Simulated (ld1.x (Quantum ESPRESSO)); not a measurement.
# A PAW potential for nickel, from input to tests

Do these settings give a usable potential? It is generated, then checked for transferability, scattering, ghosts and hardness.

Method: ld1.x (Quantum ESPRESSO) 7.5, PBEsol, scalar-relativistic.

**1. Settings**

Typed settings, in words:

```
element                 : nickel (Ni, Z = 28)
type                    : PAW
frozen core             : [Ne] 3s2
valence charge          : 16
reference configuration : 3p6 3d8 4s1.75 4p0 (charge +0.25)
partial waves           : 4s (bound): rcut 1.80, rcutus 2.25 bohr; 4s channel at 2 Ry: rcut 1.80, rcutus 2.25 bohr; 3p (bound): rcut 1.10, rcutus 1.45 bohr; 4p (bound, empty): rcut 1.10, rcutus 1.45 bohr; 3d (bound): rcut 1.30, rcutus 1.50 bohr; 3d channel at -0.45 Ry: rcut 1.30, rcutus 1.50 bohr
local potential         : all-electron potential smoothed inside 1.30 bohr (lloc = -1)
core correction         : not asked for
augmentation charge     : BESSEL, radius 1.10 bohr
```

The nodes and maxima of the atom's own shells, from an earlier all-electron run, set the scale for the radii.

All-electron outer shells of the reference configuration (PBEsol, scalar-relativistic, ld1.x):

```csv
shell,level (eV),outermost node (bohr),outermost maximum (bohr)
2p,-846.26,–,0.16
3s,-112.90,0.30,0.64
3p,-73.38,0.27,0.65
3d,-11.01,–,0.63
4s,-7.44,0.92,2.21
4p,-2.64,1.00,2.98
```

**2. Generating the potential**

The input, Ni.in:

```
 &input
   title='Ni', zed=28., rel=1, dft='PBESOL', iswitch=3,
   config='[Ar] 3d8 4s1.75 4p0',
   nld=3, rlderiv=2.45, eminld=-7.0, emaxld=5.0, deld=0.02
 /
 &inputp
   pseudotype=3, lpaw=.true., tm=.true., lloc=-1, rcloc=1.30,
   nlcc=.false.,
   which_augfun='BESSEL', rmatch_augfun=1.10,
   file_pseudopw='Ni.UPF', file_wfcaegen='ae.wfc', file_wfcncgen='nc.wfc', file_beta='beta', file_chi='chi', file_wfcusgen='us.wfc'
 /
6
4S  1  0   1.75   0.00  1.80  2.25  0.0
4S  1  0   0.00   2.00  1.80  2.25  0.0
3P  2  1   6.00   0.00  1.10  1.45  0.0
4P  3  1   0.00   0.00  1.10  1.45  0.0
3D  3  2   8.00   0.00  1.30  1.50  0.0
3D  3  2   0.00  -0.45  1.30  1.50  0.0
 &test
   configts(1)='3p6 3d8 4s1.75 4p0'
 /
```

Command:

```console
$ ld1.x < Ni.in > Ni.out
```

What the program wrote to Ni.out (without the banner and most projector matrices):

```text
     Program LD1 v.7.5
     --------------------------- All-electron run ----------------------------

     Ni
     scalar relativistic calculation

     atomic number is 28.00
     dft =PBESOL   lsd =0 sic =0 latt =0  beta=0.20 tr2=1.0E-14
     Exchange-correlation= PBESOL
                           (   1   4  10   8   0   0   0)
     mesh =1195 r(mesh) =  98.77016 a.u. xmin = -7.00 dx = 0.01250
     1 Ry =  13.60569312 eV, c = 137.03599908

     n l     nl                  e(Ry)          e(Ha)          e(eV)
     1 0     1S 1( 2.00)      -603.1646      -301.5823     -8206.4726
     2 0     2S 1( 2.00)       -72.2455       -36.1227      -982.9496
     2 1     2P 1( 6.00)       -62.1990       -31.0995      -846.2611
     3 0     3S 1( 2.00)        -8.2980        -4.1490      -112.9000
     3 1     3P 1( 6.00)        -5.3934        -2.6967       -73.3807
     3 2     3D 1( 8.00)        -0.8095        -0.4048       -11.0144
     4 0     4S 1( 1.75)        -0.5471        -0.2736        -7.4439
     4 1     4P 1( 0.00)        -0.1941        -0.0970        -2.6408

     final scf error:  6.3E-16 reached in  28 iterations

     Etot =   -3038.352965 Ry,   -1519.176483 Ha,  -41338.898043 eV

     Ekin =    3080.221757 Ry,    1540.110879 Ha,   41908.551978 eV
     Encl =   -7291.195875 Ry,   -3645.597938 Ha,  -99201.773577 eV
     Eh   =    1296.329471 Ry,     648.164735 Ha,   17637.460966 eV
     Exc  =    -123.708318 Ry,     -61.854159 Ha,   -1683.137410 eV

     normalization and overlap integrals

     s(1S/1S) =  1.000000  <r> =   0.0541  <r2> =    0.0039  r(max) =   0.0353
     s(2S/2S) =  1.000000  <r> =   0.2451  <r2> =    0.0709  r(max) =   0.2055
     s(2P/2P) =  1.000000  <r> =   0.2154  <r2> =    0.0570  r(max) =   0.1641
     s(3S/3S) =  1.000000  <r> =   0.7407  <r2> =    0.6341  r(max) =   0.6410
     s(3P/3P) =  1.000000  <r> =   0.7791  <r2> =    0.7173  r(max) =   0.6491
     s(3D/3D) =  1.000000  <r> =   1.0066  <r2> =    1.3694  r(max) =   0.6331
     s(4S/4S) =  1.000000  <r> =   2.7174  <r2> =    8.5846  r(max) =   2.2096
     s(4P/4P) =  1.000000  <r> =   3.8937  <r2> =   18.1173  r(max) =   2.9826

     ------------------------ End of All-electron run ------------------------

     --------------------- Generating PAW atomic setup --------------------

      Generating local potential from pseudized AE potential:
      Matching radius rcloc =   1.3000

      Local pseudo, rcloc= 1.307 Estimated cut-off energy=    14.47 Ry

      Computing core charge for PAW:

       r > 0.35 : true rho core
       r < 0.35 : rho core = a sin(br)/r    a=  59.58  b=   7.35

      Integrated core pseudo-charge :   5.77
      Wfc-us  4S rcutus= 2.266  Estimated cut-off energy=     8.72 Ry
      Wfc-us  4S rcutus= 2.266  Estimated cut-off energy=    14.96 Ry
      Wfc-us  3P rcutus= 1.445  Estimated cut-off energy=    41.09 Ry
      Wfc-us  4P rcutus= 1.445  Estimated cut-off energy=    77.88 Ry
      Wfc-us  3D rcutus= 1.519  Estimated cut-off energy=    50.61 Ry
      Wfc-us  3D rcutus= 1.519  Estimated cut-off energy=    54.71 Ry

     Required augmentation: BESSEL   radius:    1.100000
     Suggested rho cutoff for augmentation:  80.43 Ry

     Estimated PAW energy = -345.817580 Ryd

     The PAW screened D coefficients
     1.19998     1.46732     0.00000     0.00000     0.00000     0.00000
     1.46732     1.85703     0.00000     0.00000     0.00000     0.00000
     0.00000     0.00000    -4.15507    -0.11366     0.00000     0.00000
     0.00000     0.00000    -0.11366    -0.53135     0.00000     0.00000
     0.00000     0.00000     0.00000     0.00000    -1.69100    -0.90694
     0.00000     0.00000     0.00000     0.00000    -0.90694    -0.48331

     The PAW descreened D coefficients (US)
    -1.36283    -1.50756     0.00000     0.00000     0.00000     0.00000
    -1.50756    -1.64886     0.00000     0.00000     0.00000     0.00000
     0.00000     0.00000     2.72272    -1.48457     0.00000     0.00000
     0.00000     0.00000    -1.48457    -1.83860     0.00000     0.00000
     0.00000     0.00000     0.00000     0.00000     5.56539     3.25249
     0.00000     0.00000     0.00000     0.00000     3.25249     1.90103

     ------------------- End of pseudopotential generation -------------------

     [... the all-electron block is printed once more ...]


     Computing logarithmic derivative in   2.45730
     Computing logarithmic derivative in   2.45730
     Computing the partial wave expansion
     R is outside the sphere for l=    0 j= 0.00
     R is outside the sphere for l=    0 j= 0.00
     R is outside the sphere for l=    1 j= 0.00
     R is outside the sphere for l=    1 j= 0.00
     R is outside the sphere for l=    2 j= 0.00
     R is outside the sphere for l=    2 j= 0.00

     ---------------------- Testing the pseudopotential ----------------------

     Ni
     scalar relativistic calculation

     atomic number is 28.00   valence charge is 16.00
     dft = SLA  PW   PSX  PSC   lsd =0 sic =0 latt =0  beta=0.20 tr2=1.0E-14
     mesh =1195 r(mesh) =  98.77016 xmin = -7.00 dx = 0.01250

     n l     nl             e AE (Ry)        e PS (Ry)    De AE-PS (Ry)
     2 1     3P   1( 6.00)       -5.39338       -5.39338       -0.00000
     3 2     3D   1( 8.00)       -0.80954       -0.80955        0.00000
     1 0     4S   1( 1.75)       -0.54711       -0.54711       -0.00000
     3 1     4P   1( 0.00)       -0.19409       -0.19409       -0.00001

     eps = 1.5E-15  iter =  6

     Etot =   -3038.352965 Ry,   -1519.176483 Ha,  -41338.898043 eV
     Etotps =  -345.817577 Ry,    -172.908789 Ha,   -4705.087836 eV

     Ekin =     316.595473 Ry,     158.297737 Ha,    4307.500856 eV
     Encl =    -762.035903 Ry,    -381.017952 Ha,  -10368.026648 eV
     Ehrt =     223.331154 Ry,     111.665577 Ha,    3038.575145 eV
     Ecxc =    -123.708302 Ry,     -61.854151 Ha,   -1683.137189 eV

     ---------------------- End of pseudopotential test ----------------------
```

Wall time 4.8 s (1 thread of AMD EPYC 9R45, shared host). This counts the later configuration tests of the new file too.

All-electron and pseudo partial waves u(r) = r·R(r), from the program's wave files:

| r (bohr) | 3d AE | 3d PS |
| --- | --- | --- |
| 0.113 | 0.1228 | 0.0039 |
| 0.225 | 0.4338 | 0.0291 |
| 0.338 | 0.7187 | 0.0906 |
| 0.450 | 0.8950 | 0.1901 |
| 0.563 | 0.9721 | 0.3193 |
| 0.675 | 0.9781 | 0.4562 |
| 0.788 | 0.9420 | 0.5798 |
| 0.900 | 0.8847 | 0.6679 |
| 1.013 | 0.8175 | 0.7109 |
| 1.125 | 0.7489 | 0.7088 |
| 1.238 | 0.6815 | 0.6722 |
| 1.350 | 0.6185 | 0.6178 |
| 1.463 | 0.5597 | 0.5597 |
| 1.575 | 0.5063 | 0.5063 |
| 1.688 | 0.4575 | 0.4575 |
| 1.800 | 0.4136 | 0.4136 |
| 1.913 | 0.3737 | 0.3737 |
| 2.025 | 0.3380 | 0.3380 |
| 2.138 | 0.3056 | 0.3056 |
| 2.250 | 0.2765 | 0.2765 |
| 2.363 | 0.2501 | 0.2501 |
| 2.475 | 0.2264 | 0.2264 |
| 2.588 | 0.2049 | 0.2049 |
| 2.700 | 0.1855 | 0.1855 |
| 2.813 | 0.1679 | 0.1679 |
| 2.925 | 0.1521 | 0.1521 |

**3. Transferability test**

The input, Ni.test.in:

```
 &input
   title='Ni', zed=28., rel=1, dft='PBESOL', iswitch=2,
   config='[Ar] 3d8 4s1.75 4p0'
 /
 &test
   file_pseudo='Ni.UPF', nconf=8,
   configts(1)='3p6 3d8 4s1.75 4p0',
   configts(2)='3p6 3d8 4s2 4p0',
   configts(3)='3p6 3d8 4s1 4p0',
   configts(4)='3p6 3d8 4s0 4p0',
   configts(5)='3p6 3d7 4s0 4p0',
   configts(6)='3p6 3d6 4s0 4p0',
   configts(7)='3p6 3d8 4s1 4p1',
   configts(8)='3p6 3d9 4s0 4p0'
 /
```

Command:

```console
$ ld1.x < Ni.test.in > Ni.test.out
```

Ni.test.out, the pseudopotential blocks, each with the warnings that came before it:

```text
     ---------------------- Testing the pseudopotential ----------------------

     Ni
     scalar relativistic calculation

     atomic number is 28.00   valence charge is 16.00
     dft =SLA  PW   PSX  PSC   lsd =0 sic =0 latt =0  beta=0.20 tr2=1.0E-14
     mesh =1195 r(mesh) =  98.77016 xmin = -7.00 dx = 0.01250

     n l     nl             e AE (Ry)        e PS (Ry)    De AE-PS (Ry)
     2 1     3P   1( 6.00)       -5.39338       -5.39338       -0.00000
     3 2     3D   1( 8.00)       -0.80954       -0.80955        0.00000
     1 0     4S   1( 1.75)       -0.54711       -0.54711       -0.00000
     3 1     4P   1( 0.00)       -0.19409       -0.19409       -0.00001

     eps = 1.1E-15  iter =  6

     Etot =   -3038.352965 Ry,   -1519.176483 Ha,  -41338.898043 eV
     Etotps =  -345.817577 Ry,    -172.908789 Ha,   -4705.087835 eV

     Ekin =     316.595473 Ry,     158.297737 Ha,    4307.500856 eV
     Encl =    -762.035903 Ry,    -381.017952 Ha,  -10368.026647 eV
     Ehrt =     223.331154 Ry,     111.665577 Ha,    3038.575145 eV
     Ecxc =    -123.708302 Ry,     -61.854151 Ha,   -1683.137189 eV

     ---------------------- End of pseudopotential test ----------------------

     ---------------------- Testing the pseudopotential ----------------------

     Ni
     [...]
     n l     nl             e AE (Ry)        e PS (Ry)    De AE-PS (Ry)
     2 1     3P   1( 6.00)       -5.23711       -5.23781        0.00070
     3 2     3D   1( 8.00)       -0.65417       -0.65469        0.00052
     1 0     4S   1( 2.00)       -0.41616       -0.41597       -0.00019
     3 1     4P   1( 0.00)       -0.08762       -0.08758       -0.00004

     eps = 4.8E-15  iter =  9

     Etot =   -3038.473244 Ry,   -1519.236622 Ha,  -41340.534517 eV
     Etotps =  -345.937842 Ry,    -172.968921 Ha,   -4706.724116 eV
     dEtot_ae =      -0.120279 Ry
     dEtot_ps =      -0.120264 Ry,   Delta E=      -0.000014 Ry

     [...]
     ---------------------- End of pseudopotential test ----------------------

     ---------------------- Testing the pseudopotential ----------------------

     Ni
     [...]
     n l     nl             e AE (Ry)        e PS (Ry)    De AE-PS (Ry)
     2 1     3P   1( 6.00)       -5.90798       -5.90559       -0.00238
     3 2     3D   1( 8.00)       -1.31961       -1.31779       -0.00182
     1 0     4S   1( 1.00)       -0.96845       -0.96894        0.00050
     3 1     4P   1( 0.00)       -0.55314       -0.55348        0.00034

     eps = 8.4E-15  iter = 13

     Etot =   -3037.787020 Ry,   -1518.893510 Ha,  -41331.197968 eV
     Etotps =  -345.251360 Ry,    -172.625680 Ha,   -4697.384050 eV
     dEtot_ae =       0.565945 Ry
     dEtot_ps =       0.566218 Ry,   Delta E=      -0.000273 Ry

     [...]
     ---------------------- End of pseudopotential test ----------------------

     ---------------------- Testing the pseudopotential ----------------------

     Ni
     [...]
     n l     nl             e AE (Ry)        e PS (Ry)    De AE-PS (Ry)
     2 1     3P   1( 6.00)       -6.68239       -6.68290        0.00052
     3 2     3D   1( 8.00)       -2.08291       -2.08313        0.00022
     1 0     4S   1( 0.00)       -1.57641       -1.56960       -0.00681  !
     3 1     4P   1( 0.00)       -1.08772       -1.08733       -0.00039

     eps = 9.1E-16  iter = 10

     Etot =   -3036.518386 Ry,   -1518.259193 Ha,  -41313.937317 eV
     Etotps =  -343.983716 Ry,    -171.991858 Ha,   -4680.136884 eV
     dEtot_ae =       1.834579 Ry
     dEtot_ps =       1.833861 Ry,   Delta E=       0.000718 Ry

     [...]
     ---------------------- End of pseudopotential test ----------------------

     ---------------------- Testing the pseudopotential ----------------------

     Ni
     [...]
     n l     nl             e AE (Ry)        e PS (Ry)    De AE-PS (Ry)
     2 1     3P   1( 6.00)       -8.12347       -8.13330        0.00982  !
     3 2     3D   1( 7.00)       -3.45662       -3.46513        0.00851  !
     1 0     4S   1( 0.00)       -2.43992       -2.44189        0.00197
     3 1     4P   1( 0.00)       -1.84973       -1.85570        0.00597  !

     eps = 5.6E-15  iter = 10

     Etot =   -3033.766837 Ry,   -1516.883419 Ha,  -41276.500594 eV
     Etotps =  -341.228171 Ry,    -170.614085 Ha,   -4642.645779 eV
     dEtot_ae =       4.586128 Ry
     dEtot_ps =       4.589407 Ry,   Delta E=      -0.003279 Ry

     [...]
     ---------------------- End of pseudopotential test ----------------------

     Warning: n=3, l=2 expected 0 nodes, found 1
     ---------------------- Testing the pseudopotential ----------------------

     Ni
     [...]
     n l     nl             e AE (Ry)        e PS (Ry)    De AE-PS (Ry)
     2 1     3P   1( 6.00)       -9.75639       -9.78295        0.02656  !
     3 2     3D   1( 6.00)       -5.02992       -5.05449        0.02456  !
     1 0     4S   1( 0.00)       -3.40905       -3.41285        0.00380
     3 1     4P   1( 0.00)       -2.72761       -2.75772        0.03011  !

     eps = 2.8E-15  iter = 21

     Etot =   -3029.539189 Ry,   -1514.769595 Ha,  -41218.980514 eV
     Etotps =  -336.984279 Ry,    -168.492139 Ha,   -4584.904687 eV
     dEtot_ae =       8.813776 Ry
     dEtot_ps =       8.833299 Ry,   Delta E=      -0.019523 Ry

     [...]
     ---------------------- End of pseudopotential test ----------------------

     ---------------------- Testing the pseudopotential ----------------------

     Ni
     [...]
     n l     nl             e AE (Ry)        e PS (Ry)    De AE-PS (Ry)
     2 1     3P   1( 6.00)       -5.38274       -5.38148       -0.00125
     3 2     3D   1( 8.00)       -0.79571       -0.79475       -0.00096
     1 0     4S   1( 1.00)       -0.50666       -0.50678        0.00012
     3 1     4P   1( 1.00)       -0.15516       -0.15525        0.00008

     eps = 7.0E-15  iter = 12

     Etot =   -3038.132919 Ry,   -1519.066460 Ha,  -41335.904168 eV
     Etotps =  -345.597480 Ry,    -172.798740 Ha,   -4702.093264 eV
     dEtot_ae =       0.220046 Ry
     dEtot_ps =       0.220097 Ry,   Delta E=      -0.000051 Ry

     [...]
     ---------------------- End of pseudopotential test ----------------------

     Warning: n=1, l=0 expected 0 nodes, found 1
     ---------------------- Testing the pseudopotential ----------------------

     Ni
     [...]
     n l     nl             e AE (Ry)        e PS (Ry)    De AE-PS (Ry)
     2 1     3P   1( 6.00)       -5.48645       -5.48502       -0.00143
     3 2     3D   1( 9.00)       -0.95142       -0.95034       -0.00108
     1 0     4S   1( 0.00)       -0.83906       -0.83906        0.00000
     3 1     4P   1( 0.00)       -0.46406       -0.46439        0.00032

     eps = 6.1E-15  iter = 15

     Etot =   -3038.012846 Ry,   -1519.006423 Ha,  -41334.270486 eV
     Etotps =  -345.477293 Ry,    -172.738647 Ha,   -4700.458034 eV
     dEtot_ae =       0.340119 Ry
     dEtot_ps =       0.340284 Ry,   Delta E=      -0.000165 Ry

     [...]
     ---------------------- End of pseudopotential test ----------------------
```

Energies count from the reference configuration 3p6 3d8 4s1.75 4p0; the error is all-electron less pseudo. A star marks tests that logged a warning. The frozen-core shift comes from a second all-electron run, not shown, with the core orbitals held at their reference shape; it is that run's ΔE less the relaxed one.

```csv
valence configuration,charge,ΔE all-electron (eV),error AE − PS (meV),frozen-core shift (meV)
3p6 3d8 4s2 4p0,0,-1.636,-0.2,-0.2
3p6 3d8 4s1 4p0,+1,7.700,-3.7,+1.0
3p6 3d8 4s0 4p0,+2,24.961,+9.8,+3.9
3p6 3d7 4s0 4p0,+3,62.397,-45,+24
3p6 3d6 4s0 4p0 *,+4,119.918,-266,+154
3p6 3d8 4s1 4p1,0,2.994,-0.7,+0.4
3p6 3d9 4s0 4p0 *,+1,4.628,-2.2,+19
```

**4. Logarithmic derivatives**

Taken from the files of the generation run. The phase is arctan(r·u′/u) with u = r·R, unwrapped, with energies in Ry. A pole is an energy at which the radial function vanishes at the test radius. The pseudo phase is shifted by a multiple of π to meet the all-electron one at the reference energy. Levels narrower than the energy grid can be missing from the poles. The last column is the largest difference on the grid between −1 and +1 Ry.

| channel | radius (bohr) | reference (Ry) | poles AE | poles PS | window around the reference with phases within 0.05 rad (Ry) | largest difference near zero (rad) |
| --- | --- | --- | --- | --- | --- | --- |
| s | 2.46 | -0.55 | 1.45 | -1.09, 1.45 | above -1.1 | 0.001 |
| p | 2.46 | -0.19 | -5.38, 2.56 | -5.38, 2.50 | below 4.4 | 0.002 |
| d | 2.46 | -0.81 | -0.69, 4.50 | -0.69, 4.52 | the whole range | 0.000 |

Phases (rad) along the scan:

| E (Ry) | p AE | p PS | d AE | d PS |
| --- | --- | --- | --- | --- |
| -7.00 | 1.408 | 1.408 | 1.418 | 1.418 |
| -6.48 | 1.400 | 1.400 | 1.412 | 1.412 |
| -5.96 | 1.389 | 1.389 | 1.405 | 1.405 |
| -5.44 | 1.287 | 1.287 | 1.398 | 1.398 |
| -4.92 | -1.759 | -1.759 | 1.389 | 1.389 |
| -4.40 | -1.776 | -1.776 | 1.379 | 1.379 |
| -3.88 | -1.793 | -1.793 | 1.367 | 1.367 |
| -3.36 | -1.813 | -1.813 | 1.351 | 1.351 |
| -2.84 | -1.839 | -1.840 | 1.331 | 1.331 |
| -2.32 | -1.875 | -1.875 | 1.304 | 1.304 |
| -1.80 | -1.928 | -1.928 | 1.260 | 1.260 |
| -1.28 | -2.014 | -2.014 | 1.151 | 1.151 |
| -0.76 | -2.181 | -2.181 | -1.403 | -1.403 |
| -0.24 | -2.602 | -2.602 | -1.843 | -1.843 |
| 0.28 | -3.596 | -3.597 | -1.977 | -1.978 |
| 0.80 | -4.259 | -4.261 | -2.174 | -2.174 |
| 1.32 | -4.501 | -4.504 | -2.634 | -2.634 |
| 1.84 | -4.618 | -4.622 | -3.609 | -3.609 |
| 2.36 | -4.691 | -4.696 | -4.227 | -4.227 |
| 2.88 | -4.744 | -4.753 | -4.465 | -4.464 |
| 3.40 | -4.791 | -4.805 | -4.582 | -4.581 |
| 3.92 | -4.838 | -4.863 | -4.654 | -4.653 |
| 4.44 | -4.892 | -4.942 | -4.707 | -4.706 |
| 4.96 | -4.967 | -5.086 | -4.752 | -4.749 |

**5. Plane-wave convergence, by spherical Bessel functions**

This step uses the generator's waves and projectors in a separate script. Basis: spherical Bessel functions vanishing at 20 bohr, q² up to the cutoff; potential fixed at the reference.

All-electron valence levels (Ry): 4s -0.5471, 3p -5.3934, 4p -0.1941, 3d -0.8095. The lowest levels of each channel (Ry) by cutoff; the last column sums, over occupied levels, occupation times the distance from the level at 400 Ry. A positive value at high cutoff is not a bound level.

| cutoff (Ry) | s #1 | s #2 | p #1 | p #2 | d #1 | f #1 | Σ f·Δε (mRy) |
| --- | --- | --- | --- | --- | --- | --- | --- |
| 8 | -0.5471 | -0.0483 | -3.9698 | -0.1065 | 0.0136 | 0.0757 | 15126.5 |
| 12 | -0.5471 | -0.0483 | -4.8090 | -0.1278 | 0.0090 | 0.0757 | 10054.8 |
| 18 | -0.5471 | -0.0483 | -5.2348 | -0.1432 | -0.1898 | 0.0757 | 5910.0 |
| 25 | -0.5471 | -0.0680 | -5.3591 | -0.1518 | -0.5696 | 0.0757 | 2125.2 |
| 35 | -0.8319 | -0.5471 | -5.3902 | -0.1614 | -0.7876 | 0.0757 | 195.1 |
| 45 | -1.0095 | -0.5471 | -5.3926 | -0.1753 | -0.8083 | 0.0757 | 15.3 |
| 55 | -1.0640 | -0.5471 | -5.3927 | -0.1882 | -0.8088 | 0.0757 | 9.6 |
| 70 | -1.0785 | -0.5471 | -5.3933 | -0.1935 | -0.8093 | 0.0757 | 2.4 |
| 90 | -1.0801 | -0.5471 | -5.3933 | -0.1938 | -0.8095 | 0.0757 | 1.0 |
| 110 | -1.0803 | -0.5471 | -5.3934 | -0.1940 | -0.8095 | 0.0757 | 0.4 |
| 400 | -1.0803 | -0.5471 | -5.3934 | -0.1941 | -0.8095 | 0.0757 | 0.0 |

The sum stays within 10 mRy from 55 Ry and within 1 mRy from 90 Ry. The sum leaves out empty levels, which can need more. Ghost test: ghost state, bound below the all-electron valence or empty levels of the same l: s at -14.7 eV.

**6. Outcome**

| quantity | value |
| --- | --- |
| cutoffs for 10 and 1 mRy, occupied levels | 55 Ry and 90 Ry |
| bound ghosts | s at -14.70 eV |
| largest test error (AE − PS) | -266 meV, for 3p6 3d6 4s0 4p0 (one of 2 tests with a warning) |
| largest phase difference near zero energy, channels read | 0.002 rad |
| lowest eigenvalue of the overlap (Bessel basis) | 0.099 (p) |

What this shows: A bound ghost (s) makes it unfit for use: electrons can fall into a state that the atom doesn't have. By total energies transferability is fair for so large an energy: the largest error is 266 meV on 119.9 eV, for 3p6 3d6 4s0 4p0. That test lies far up in energy; among those under 40 eV, nearer to bonding, the largest error is 9.8 meV. It counts as of middling hardness, with 55 Ry needed at the looser tolerance. Near zero energy the phases of the channels with partial waves agree within 0.002 rad. The pseudo curves have a pole with no partner nearby in the atom's: s at -1.09 Ry. These are tests on the free atom; a crystal test is still owed.
